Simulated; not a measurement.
# MoS2: the cost of one run

Computed with an electronic-structure code (DFT PBE+D3(BJ), scalar-relativistic, plane waves, PAW, unless a step's input says otherwise).

**1. The system as given**

Symmetry: P-6m2, No. 187, hexagonal system. Conventional cell: a = 3.340 Å, b = 3.340 Å, c = 20.136 Å, α = 90.00°, β = 90.00°, γ = 120.00°. Mo (site symmetry -6m2) has 6 S at 2.49 Å as nearest neighbours. Around S (site symmetry 3m) lie 3 Mo at 2.49 Å.

As a file:

```
Mo S
1.0
     3.34048    0.00000    0.00000
    -1.67024    2.89294    0.00000
     0.00000    0.00000   20.13611
Mo S
1 2
Cartesian
  0.0000 0.0000 10.0681
  0.0000 1.9286 11.6361
  0.0000 1.9286 8.5000
```

Free-standing sheet.

**2. Relaxing the sheet and its cell in the plane**

input.yaml reads:

```yaml
crystal:
  lattice:
    - [3.34047824, 0.0, 0.0]
    - [-1.67023912, 2.89293902, 0.0]
    - [0.0, 0.0, 20.1361135756]
  atoms:
    - { symbol: Mo, position: [0.0, 0.0, 0.5], spin: 1.0 }
    - { symbol: S, position: [0.33333333, 0.66666667, 0.5778728617] }
    - { symbol: S, position: [0.33333333, 0.66666667, 0.4221271383] }
basis:
  ecutwfc: 420.0
  fft_grid_basis: typed
kpoints:
  mp_grid: { grid: [12, 12, 1] }
hamiltonian:
  xc: pbe
  dispersion: d3bj
  pseudopotentials: { kind: paw }
scf:
  occupations: { method: gaussian, width: 0.05 }
output:
  forces: true
  eigenvalues: true
  populations: true
  stress: true
efield:
  axis: 3
  dipole_correction: true
  ramp_width: 0.04
magnetization:
  spin_polarized: true
relax:
  adjacent_minimum: "off"
  f_tol: 0.02
  max_steps: 60
  cell: { fix: [c, alpha, beta], stress_tol: 0.05 }
```

Run with:

```bash
$ dft run input.yaml --threads 4 --pin off --max-ram 8847MiB --backend cpu --events-out ev --progress --plain --runs-dir out
```

**Question.** How long does this run take on 4 threads of Arm Neoverse V1, shared host, and how much memory does it need?

About 26 s, with a peak of 0.53 GiB.
